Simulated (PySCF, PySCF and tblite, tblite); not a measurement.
# C₈H₁₄O: conformers and averaged spectra, part 3 of 3

PySCF and tblite. Atoms count from 0.

## (14) Couplings, conformer 2: B3LYP/pcSseg-1+pcJ-1

Job settings and geometry (Å):

```
{"job": {"xc": "B3LYP", "basis": {"default": "pcSseg-1", "H": "pcJ-1"}, "nuclei": ["H", "F", "P", "Si", "B"], "kind": "j"}, "charge": 0, "multiplicity": 1}
C      2.819626    -0.132288     0.382542
C      1.974538    -0.190653    -0.867393
O      2.463125    -0.441679    -1.944007
C      0.479632     0.046797    -0.730362
C     -0.219076    -1.258220    -0.316931
C     -1.731521    -1.077088    -0.247441
C     -2.119104     0.074790     0.673270
C     -1.418006     1.368001     0.271166
C      0.095123     1.185942     0.215431
H      2.917721     0.914322     0.713237
H      2.357966    -0.688209     1.213280
H      3.817906    -0.532664     0.165801
H      0.140754     0.295802    -1.750702
H      0.156037    -1.576431     0.673246
H      0.043662    -2.057853    -1.027665
H     -2.115602    -0.876255    -1.263391
H     -2.207606    -2.013811     0.085025
H     -3.212235     0.214321     0.673774
H     -1.838664    -0.180724     1.711607
H     -1.780868     1.685913    -0.722857
H     -1.676459     2.180069     0.969880
H      0.464949     0.963690     1.232195
H      0.583350     2.123210    -0.099624
```

Standard output:

```text
coarse grid: 18456 points
cycle   1  E = -388.2349188156  dE =  9.887e-01  |g| = 9.172e-01  |ddm| = 3.721e+00
cycle   2  E = -387.7477484708  dE =  4.872e-01  |g| = 1.818e+00  |ddm| = 3.252e+00
cycle   3  E = -388.3973100531  dE = -6.496e-01  |g| = 2.628e-01  |ddm| = 2.631e+00
cycle   4  E = -388.4120963939  dE = -1.479e-02  |g| = 8.736e-02  |ddm| = 2.898e-01
cycle   5  E = -388.4137404417  dE = -1.644e-03  |g| = 2.184e-02  |ddm| = 9.795e-02
cycle   6  E = -388.4138444789  dE = -1.040e-04  |g| = 6.234e-03  |ddm| = 2.674e-02
cycle   7  E = -388.4138532109  dE = -8.732e-06  |g| = 1.258e-03  |ddm| = 6.921e-03
final grid: 176080 points
cycle   8  E = -388.5013614293  dE = -8.465e-05  |g| = 8.854e-03  |ddm| = 4.658e-02
cycle   9  E = -388.5013274024  dE =  3.403e-05  |g| = 1.563e-02  |ddm| = 1.952e-02
cycle  10  E = -388.5013781102  dE = -5.071e-05  |g| = 2.777e-03  |ddm| = 1.484e-02
cycle  11  E = -388.5013795578  dE = -1.448e-06  |g| = 4.346e-04  |ddm| = 2.649e-03
cycle  12  E = -388.5013795965  dE = -3.875e-08  |g| = 1.369e-04  |ddm| = 5.808e-04
cycle  13  E = -388.5013796005  dE = -4.011e-09  |g| = 4.326e-05  |ddm| = 1.632e-04
cycle  14  E = -388.5013796010  dE = -4.591e-10  |g| = 5.116e-06  |ddm| = 3.937e-05
converged SCF energy = -388.5013796010

Indirect spin-spin couplings (Hz)
  i      j    bonds     total        FC       PSO       DSO        SD
  9 H   10 H    2    -20.008   -20.007     2.074    -2.074         -
  9 H   11 H    2    -15.383   -15.290     2.303    -2.396         -
  9 H   12 H    4     -0.495    -0.307     0.930    -1.118         -
  9 H   13 H    5      0.158     0.213     0.221    -0.276         -
  9 H   14 H    5     -0.256    -0.070     1.023    -1.208         -
  9 H   16 H    6     -0.184    -0.057     0.748    -0.875         -
  9 H   21 H    5      0.491     0.187    -1.667     1.971         -
  9 H   22 H    5      0.198    -0.032    -1.333     1.564         -
 10 H   11 H    2    -11.406   -11.286     2.349    -2.470         -
 10 H   13 H    5      0.298    -0.141    -2.335     2.773         -
 10 H   21 H    5      0.200    -0.141    -1.871     2.211         -
 11 H   12 H    4      0.461     0.723     1.384    -1.646         -
 11 H   22 H    5     -0.209    -0.079     0.767    -0.897         -
 12 H   13 H    3     13.416    13.739     2.037    -2.360         -
 12 H   14 H    3      3.973     3.922    -0.240     0.291         -
 12 H   16 H    4     -0.401    -0.214     1.105    -1.292         -
 12 H   18 H    5     -0.227    -0.006     1.100    -1.321         -
 12 H   20 H    4     -0.519    -0.333     1.106    -1.292         -
 12 H   21 H    3     13.936    14.253     2.043    -2.360         -
 12 H   22 H    3      3.731     3.714    -0.134     0.151         -
 13 H   14 H    2    -14.260   -14.310     1.570    -1.519         -
 13 H   15 H    3     13.990    14.357     2.117    -2.484         -
 13 H   16 H    3      4.250     4.276    -0.036     0.010         -
 13 H   17 H    4     -0.552    -0.344     1.173    -1.381         -
 13 H   19 H    5     -0.233     0.002     1.153    -1.388         -
 13 H   22 H    4     -0.599    -0.398     1.173    -1.374         -
 14 H   15 H    3      4.256     4.278    -0.061     0.039         -
 14 H   16 H    3      3.320     3.396     0.133    -0.208         -
 14 H   17 H    4      1.337     1.539     1.396    -1.598         -
 14 H   18 H    4     -0.583    -0.375     1.171    -1.379         -
 14 H   20 H    5      0.410     0.658     1.411    -1.659         -
 14 H   21 H    4     -0.543    -0.340     1.167    -1.369         -
 14 H   22 H    4      1.759     1.976     1.464    -1.680         -
 15 H   16 H    2    -14.982   -14.971     1.823    -1.834         -
 15 H   17 H    3      4.165     4.218     0.075    -0.129         -
 15 H   18 H    3     14.308    14.695     2.202    -2.588         -
 15 H   19 H    4     -0.153    -0.333    -1.239     1.419         -
 15 H   20 H    4     -0.598    -0.378     1.221    -1.441         -
 15 H   21 H    5     -0.239    -0.004     1.144    -1.378         -
 16 H   17 H    3      3.240     3.339     0.241    -0.340         -
 16 H   18 H    3      4.211     4.261     0.064    -0.114         -
 16 H   19 H    4     -0.606    -0.385     1.225    -1.446         -
 16 H   20 H    4      1.210     1.422     1.444    -1.656         -
 16 H   22 H    5      0.449     0.698     1.412    -1.661         -
 17 H   18 H    2    -14.970   -14.962     1.839    -1.846         -
 17 H   19 H    3      4.070     4.126     0.087    -0.142         -
 17 H   20 H    3      3.295     3.393     0.231    -0.330         -
 17 H   21 H    4     -0.511    -0.306     1.160    -1.366         -
 17 H   22 H    4      1.315     1.518     1.403    -1.606         -
 18 H   19 H    3     14.263    14.649     2.203    -2.590         -
 18 H   20 H    3      4.138     4.191     0.071    -0.123         -
 18 H   22 H    4     -0.556    -0.350     1.160    -1.366         -
 19 H   20 H    2    -14.963   -14.955     1.823    -1.831         -
 19 H   21 H    3     14.110    14.471     2.120    -2.481         -
 19 H   22 H    3      3.929     3.963    -0.013    -0.021         -
 20 H   21 H    3      4.136     4.164    -0.032     0.005         -
 20 H   22 H    3      3.513     3.585     0.099    -0.171         -
 21 H   22 H    2    -14.030   -14.099     1.559    -1.490         -
```

Wall time 2.5 min (1 thread of Intel Xeon Platinum 8259CL at 2.50GHz, shared host); peak memory 1.5 GiB.

This run: HOMO -6.71 eV, LUMO -0.51 eV; dipole 3.10 D.

## (15) Couplings, conformer 3: B3LYP/pcSseg-1+pcJ-1

Job settings and geometry (Å):

```
{"job": {"xc": "B3LYP", "basis": {"default": "pcSseg-1", "H": "pcJ-1"}, "nuclei": ["H", "F", "P", "Si", "B"], "kind": "j"}, "charge": 0, "multiplicity": 1}
C      2.670206    -0.621159     0.167041
C      1.651398     0.486830     0.036001
O      1.719379     1.474295     0.730270
C      0.566330     0.319606    -1.023871
C     -0.099826    -1.063278    -0.989917
C     -1.004572    -1.221472     0.227657
C     -2.056958    -0.118566     0.277056
C     -1.414654     1.264272     0.244612
C     -0.479784     1.430817    -0.950736
H      2.229036    -1.459952     0.729725
H      2.981990    -1.015117    -0.811843
H      3.538189    -0.247302     0.724346
H      1.117911     0.404020    -1.980762
H      0.652811    -1.866244    -1.027728
H     -0.706310    -1.173566    -1.905476
H     -1.483409    -2.213994     0.215371
H     -0.395603    -1.184577     1.150204
H     -2.733364    -0.231055    -0.590363
H     -2.685599    -0.228945     1.175436
H     -2.191180     2.045771     0.222573
H     -0.837174     1.425867     1.169605
H      0.024952     2.406583    -0.900508
H     -1.068523     1.414152    -1.884427
```

Standard output:

```text
coarse grid: 18456 points
cycle   1  E = -388.2314736853  dE =  9.949e-01  |g| = 9.242e-01  |ddm| = 3.707e+00
cycle   2  E = -387.7168822697  dE =  5.146e-01  |g| = 1.849e+00  |ddm| = 3.177e+00
cycle   3  E = -388.3978775787  dE = -6.810e-01  |g| = 2.617e-01  |ddm| = 2.590e+00
cycle   4  E = -388.4122403694  dE = -1.436e-02  |g| = 9.138e-02  |ddm| = 2.886e-01
cycle   5  E = -388.4140438377  dE = -1.803e-03  |g| = 2.131e-02  |ddm| = 1.007e-01
cycle   6  E = -388.4141400810  dE = -9.624e-05  |g| = 6.304e-03  |ddm| = 2.591e-02
cycle   7  E = -388.4141490193  dE = -8.938e-06  |g| = 1.324e-03  |ddm| = 6.194e-03
final grid: 176080 points
cycle   8  E = -388.5014655220  dE = -7.426e-05  |g| = 8.673e-03  |ddm| = 4.102e-02
cycle   9  E = -388.5014360621  dE =  2.946e-05  |g| = 1.472e-02  |ddm| = 1.849e-02
cycle  10  E = -388.5014816776  dE = -4.562e-05  |g| = 2.800e-03  |ddm| = 1.344e-02
cycle  11  E = -388.5014831482  dE = -1.471e-06  |g| = 3.733e-04  |ddm| = 2.654e-03
cycle  12  E = -388.5014831752  dE = -2.706e-08  |g| = 1.345e-04  |ddm| = 5.057e-04
cycle  13  E = -388.5014831791  dE = -3.867e-09  |g| = 4.012e-05  |ddm| = 1.505e-04
cycle  14  E = -388.5014831795  dE = -3.992e-10  |g| = 4.657e-06  |ddm| = 3.581e-05
converged SCF energy = -388.5014831795

Indirect spin-spin couplings (Hz)
  i      j    bonds     total        FC       PSO       DSO        SD
  9 H   10 H    2    -19.289   -19.276     2.108    -2.121         -
  9 H   11 H    2    -16.582   -16.509     2.234    -2.308         -
  9 H   12 H    4      0.344     0.506     0.827    -0.989         -
  9 H   13 H    5      0.501     0.152    -1.949     2.299         -
  9 H   14 H    5      0.414     0.532     0.772    -0.889         -
  9 H   16 H    6      0.281    -0.079    -2.015     2.375         -
  9 H   22 H    5     -0.178    -0.016     0.956    -1.119         -
 10 H   11 H    2    -10.825   -10.689     2.408    -2.544         -
 10 H   12 H    4      0.906     0.701    -1.289     1.494         -
 10 H   13 H    5      0.162    -0.153    -1.728     2.043         -
 10 H   14 H    5     -0.180    -0.125     0.350    -0.405         -
 10 H   20 H    6     -0.159    -0.009     0.697    -0.847         -
 11 H   12 H    4     -0.460    -0.300     0.883    -1.044         -
 11 H   19 H    6     -0.157    -0.001     0.845    -1.001         -
 11 H   22 H    5      0.431     0.616     1.064    -1.249         -
 12 H   13 H    3      2.946     2.941    -0.071     0.077         -
 12 H   14 H    3      6.442     6.390    -0.365     0.417         -
 12 H   15 H    4      0.800     0.989     1.369    -1.558         -
 12 H   16 H    4     -0.670    -0.452     1.252    -1.471         -
 12 H   18 H    5      0.419     0.666     1.401    -1.648         -
 12 H   19 H    4      0.787     0.981     1.363    -1.558         -
 12 H   20 H    4     -0.866    -0.627     1.281    -1.520         -
 12 H   21 H    3      2.530     2.540     0.019    -0.028         -
 12 H   22 H    3      5.319     5.263    -0.386     0.443         -
 13 H   14 H    2    -15.554   -15.607     1.590    -1.537         -
 13 H   15 H    3      3.628     3.680     0.018    -0.070         -
 13 H   16 H    3      3.714     3.743    -0.073     0.045         -
 13 H   17 H    4     -0.548    -0.349     1.118    -1.317         -
 13 H   18 H    4      1.433     1.635     1.390    -1.593         -
 13 H   19 H    5      0.446     0.696     1.413    -1.663         -
 13 H   21 H    4      2.110     2.332     1.456    -1.679         -
 13 H   22 H    4     -0.356    -0.166     1.134    -1.324         -
 14 H   15 H    3      3.894     3.945     0.054    -0.105         -
 14 H   16 H    3     15.320    15.683     2.110    -2.473         -
 14 H   18 H    4     -0.526    -0.310     1.192    -1.408         -
 14 H   20 H    5     -0.245    -0.000     1.139    -1.384         -
 14 H   21 H    4     -0.153     0.045     1.174    -1.372         -
 15 H   16 H    2    -14.877   -14.913     1.689    -1.653         -
 15 H   17 H    3      4.074     4.124     0.053    -0.102         -
 15 H   18 H    3      3.372     3.464     0.195    -0.287         -
 15 H   19 H    4      1.383     1.593     1.426    -1.636         -
 15 H   20 H    4     -0.600    -0.394     1.153    -1.359         -
 15 H   21 H    5      0.436     0.687     1.427    -1.678         -
 16 H   17 H    3     14.106    14.475     2.130    -2.499         -
 16 H   18 H    3      4.024     4.055    -0.022    -0.010         -
 16 H   19 H    4     -0.567    -0.357     1.171    -1.380         -
 16 H   22 H    5     -0.239     0.002     1.157    -1.398         -
 17 H   18 H    2    -14.712   -14.711     1.819    -1.820         -
 17 H   19 H    3      4.380     4.424     0.038    -0.082         -
 17 H   20 H    3     14.891    15.253     2.126    -2.489         -
 17 H   21 H    4     -0.565    -0.361     1.177    -1.382         -
 18 H   19 H    3      3.118     3.212     0.211    -0.306         -
 18 H   20 H    3      4.445     4.470    -0.035     0.010         -
 18 H   21 H    4      1.296     1.496     1.387    -1.587         -
 18 H   22 H    4     -0.640    -0.422     1.204    -1.421         -
 19 H   20 H    2    -15.521   -15.551     1.684    -1.653         -
 19 H   21 H    3      3.168     3.222     0.093    -0.147         -
 19 H   22 H    3      4.706     4.740    -0.021    -0.013         -
 20 H   21 H    3      4.502     4.493    -0.299     0.308         -
 20 H   22 H    3     14.371    14.728     2.094    -2.451         -
 21 H   22 H    2    -14.403   -14.432     1.697    -1.668         -
```

It took 2.4 min on 1 thread of Intel Xeon Platinum 8259CL at 2.50GHz, shared host; peak memory 1.5 GiB.

In short: HOMO -6.81 eV, LUMO -0.62 eV; dipole 2.72 D.

## (16) Averages: properties at WP04/pcSseg-1 in chloroform

Job settings and geometry (Å):

```
{"job": {"study": "conf", "smiles": "CC(=O)C1CCCCC1", "search": {"seed": 2516, "n_embed": 90, "ff_keep": 18, "window": 3.0, "nmax": 6, "temps": [180, 230, 298.15, 330, 400], "t_ref": 298.15, "order": 0.002, "geom": true}, "level": {"nmr": {"xc": "WP04", "basis": "pcSseg-1", "solvent": "chloroform"}, "sp": {"xc": "B3LYP", "basis": "def2-SVPD", "solvent": "chloroform"}, "j": {"xc": "B3LYP", "basis": {"default": "pcSseg-1", "H": "pcJ-1"}, "nuclei": ["H", "F", "P", "Si", "B"], "top": 4}}, "kind": "conf"}, "charge": 0, "multiplicity": 1}
C      3.130067     0.133043     0.035118
C      1.882681     0.029893     0.877437
O      1.912136     0.171765     2.077145
C      0.583270    -0.249166     0.139714
C     -0.437065    -0.953492     1.028936
C     -1.765367    -1.161312     0.311706
C     -2.326390     0.152427    -0.220965
C     -1.315248     0.862474    -1.114058
C      0.012134     1.075764    -0.395231
H      3.948632     0.564587     0.624535
H      3.419427    -0.878761    -0.294126
H      2.957735     0.727157    -0.874903
H      0.814498    -0.887208    -0.734304
H     -0.580588    -0.340367     1.934013
H     -0.027334    -1.915024     1.377626
H     -1.621744    -1.861923    -0.531339
H     -2.489122    -1.640844     0.990219
H     -3.265822    -0.022695    -0.769720
H     -2.580010     0.809509     0.630424
H     -1.141779     0.256953    -2.022226
H     -1.714845     1.830279    -1.457964
H     -0.135878     1.757760     0.460943
H      0.735858     1.566164    -1.066772
```

Standard output:

```text
conformer  sym    E(xTB)   E(DFT)   G(298.15 K)  weight  dipole/D
    1     C1      0.000    0.000    0.000   0.6647    3.757
    2     C1      0.479    0.218    0.560   0.2584    4.066
    3     C1      0.814    0.739    1.278   0.0769    3.667

mean shielding (ppm) by class
class atoms           180 K      230 K   298.15 K      330 K      400 K
  0 C  0            141.873    141.964    142.045    142.072    142.117
  1 C  1            -50.452    -50.453    -50.449    -50.448    -50.443
  2 O  2           -281.033   -281.882   -282.727   -283.036   -283.583
  3 C  3            118.882    118.744    118.628     118.59    118.528
  4 C  4,8          140.674    140.677    140.687    140.693    140.704
  5 C  5,7          143.262    143.314    143.373    143.396     143.44
  6 C  6            143.343    143.331    143.317    143.312    143.303
  7 H  9,10,11       29.391     29.393     29.395     29.396     29.396
  8 H  12            29.467     29.474      29.48     29.482     29.485
  9 H  13,21         30.304     30.286     30.266     30.258     30.244
 10 H  14,22         30.092     30.095     30.098     30.099     30.102
 11 H  15,19         30.396     30.392     30.388     30.387     30.384
 12 H  16,20         30.014     30.021      30.03     30.033     30.039
 13 H  17            30.146     30.151     30.157     30.159     30.164
 14 H  18            30.452     30.444     30.436     30.433     30.427
```

It took 15 min on 1 thread of Intel Xeon Platinum 8259CL at 2.50GHz, shared host. This counts the runs that the step sums up.

The search (ETKDG and KDG, MMFF94s, GFN2-xTB) embedded 90 structures, kept 10 distinct ones after the force field and 4 after xTB; 3 were carried on (window 3.0 kcal/mol at the search's own energies). Energies: B3LYP/def2-SVPD in chloroform with D3(BJ).

The conformers at 298 K:

```tsv
no.	group	mirror pair	ΔE xTB	ΔE DFT	ΔG	weight (%)	μ (D)	O2–C1–C3–C4 (°)	A, B, C (GHz)
1	C1	yes	0.00	0.00	0.00	66.5	3.76	-27	3.10, 1.06, 0.90
2	C1	yes	0.48	0.22	0.56	25.8	4.07	95	3.04, 1.04, 0.93
3	C1	yes	0.81	0.74	1.28	7.7	3.67	-134	2.47, 1.37, 1.12
```

Energies in kcal/mol. ΔG holds xTB vibrations and rotation, symmetry numbers and mirror pairs.

Weights (%) by temperature:

```tsv
no.	180 K	230 K	298 K	330 K	400 K
1	76.7	71.5	66.5	64.7	61.5
2	19.8	23.0	25.8	26.8	28.3
3	3.5	5.4	7.7	8.6	10.2
```

Other ways of weighting, at the same temperature:

```tsv
scheme	1	2	3	mean μ (D)
DFT free energy	66	26	8	3.83
DFT energy, symmetry counted	51	35	15	3.85
DFT energy alone	51	35	15	3.85
xTB energy, symmetry counted	59	26	15	3.83
xTB free energy	74	19	8	3.81
lowest conformer only	100	0	0	3.76
equal weights	33	33	33	3.83
conformers found from three starts alone	90	0	10	3.75
```

Shifts against references run at the same level (¹⁷O H2O 324.9, ¹H TMS 31.55, ¹³C TMS 173.1 ppm of shielding), by class of atoms, at 298 K:

```tsv
atoms	environment	no. 1	no. 2	no. 3	average
C1	ketone carbonyl carbon	223.5	223.9	222.9	223.6
C3	sp3 CH α to a carbonyl	53.4	57.9	52.9	54.5
C4, C8	sp3 CH2 in a ring	32.3	33.1	31.0	32.4
C0	methyl carbon α to a carbonyl	31.8	29.1	31.5	31.1
C6	sp3 CH2 in a ring	29.7	29.9	30.1	29.8
C5, C7	sp3 CH2 in a ring	29.9	29.9	27.3	29.7
H9, H10, H11	hydrogen on a methyl carbon α to a carbonyl	2.17	2.09	2.21	2.15
H12	hydrogen on an sp3 CH α to a carbonyl	2.13	1.86	2.20	2.07
H16, H20	hydrogen on an sp3 CH2 in a ring	1.54	1.56	1.14	1.52
H14, H22	hydrogen on an sp3 CH2 in a ring	1.45	1.49	1.26	1.45
H17	hydrogen on an sp3 CH2 in a ring	1.40	1.46	1.07	1.39
H13, H21	hydrogen on an sp3 CH2 in a ring	1.20	1.28	1.99	1.28
H15, H19	hydrogen on an sp3 CH2 in a ring	1.14	1.18	1.26	1.16
H18	hydrogen on an sp3 CH2 in a ring	1.07	1.14	1.37	1.11
O2	ketone oxygen	602.4	616.6	622.4	607.6
```

Couplings (Hz, B3LYP/pcSseg-1+pcJ-1; one pair named for each class, the eight largest averages at most for each number of bonds), from conformers that hold 100 % of the weight:

```tsv
pair	bonds	no. 1	no. 2	no. 3	average
H9–H10	2	-15.5	-15.6	-15.6	-15.6
H15–H16	2	-14.9	-15.0	-15.2	-14.9
H13–H14	2	-15.2	-14.1	-15.0	-14.9
H17–H18	2	-14.8	-15.0	-14.7	-14.9
H13–H15	3	14.8	14.1	3.4	13.7
H15–H18	3	14.2	14.3	3.2	13.4
H12–H13	3	13.1	13.7	2.7	12.4
H14–H16	3	3.5	3.4	14.8	4.3
H13–H16	3	4.2	4.2	4.1	4.2
H16–H18	3	4.2	4.2	4.2	4.2
H16–H17	3	3.3	3.3	14.5	4.1
H15–H17	3	4.1	4.1	4.2	4.1
H14–H22	4	2.0	1.8	0.0	1.8
H14–H17	4	1.3	1.3	0.0	1.2
H16–H20	4	1.2	1.2	0.0	1.1
H15–H20	4	-0.6	-0.6	-0.6	-0.6
H14–H18	4	-0.6	-0.6	-0.6	-0.6
H13–H17	4	-0.6	-0.5	-0.6	-0.5
H13–H22	4	-0.5	-0.6	-0.2	-0.5
H12–H16	4	-0.5	-0.5	-0.8	-0.5
```

Effective distances for nuclear Overhauser effects, ⟨r⁻⁶⟩^(−1/6) as a mean over all pairs of two classes, so longer than the nearest pair where a class holds remote atoms (Å): H17···H18 1.77; H13···H14 1.98; H15···H16 1.98; H12···H14 2.48; H15···H17 2.48; H16···H18 2.48; H16···H17 2.54; H12···H15 2.64.

## (17) Results

The summary covers parts 1 to 3.

```
                                         quantity                                                value
                                       conformers  3; the first in weight is no. 1 (C1), 66 % at 298 K
                          root-mean-square dipole                                               3.83 D
averaged ¹³C shifts (WP04/pcSseg-1 in chloroform)              223.6, 54.5, 32.4, 31.1, 29.8, 29.7 ppm
 averaged ¹H shifts (WP04/pcSseg-1 in chloroform)   2.15, 2.07, 1.52, 1.45, 1.39, 1.28, 1.16, 1.11 ppm
```

**Reading.** At 298 K conformer 1 holds 66 % of the ensemble (77 % at 180 K, 61 % at 400 K). Among conformers over 5 %, H13, H21 differ by 0.79 ppm, while the average moves by 0.06 ppm from 180 to 400 K. Among vicinal couplings, H14–H16 differs most between the conformers listed (3.5 for no. 1, 3.4 for no. 2, 14.8 for no. 3; average 4.3 Hz).
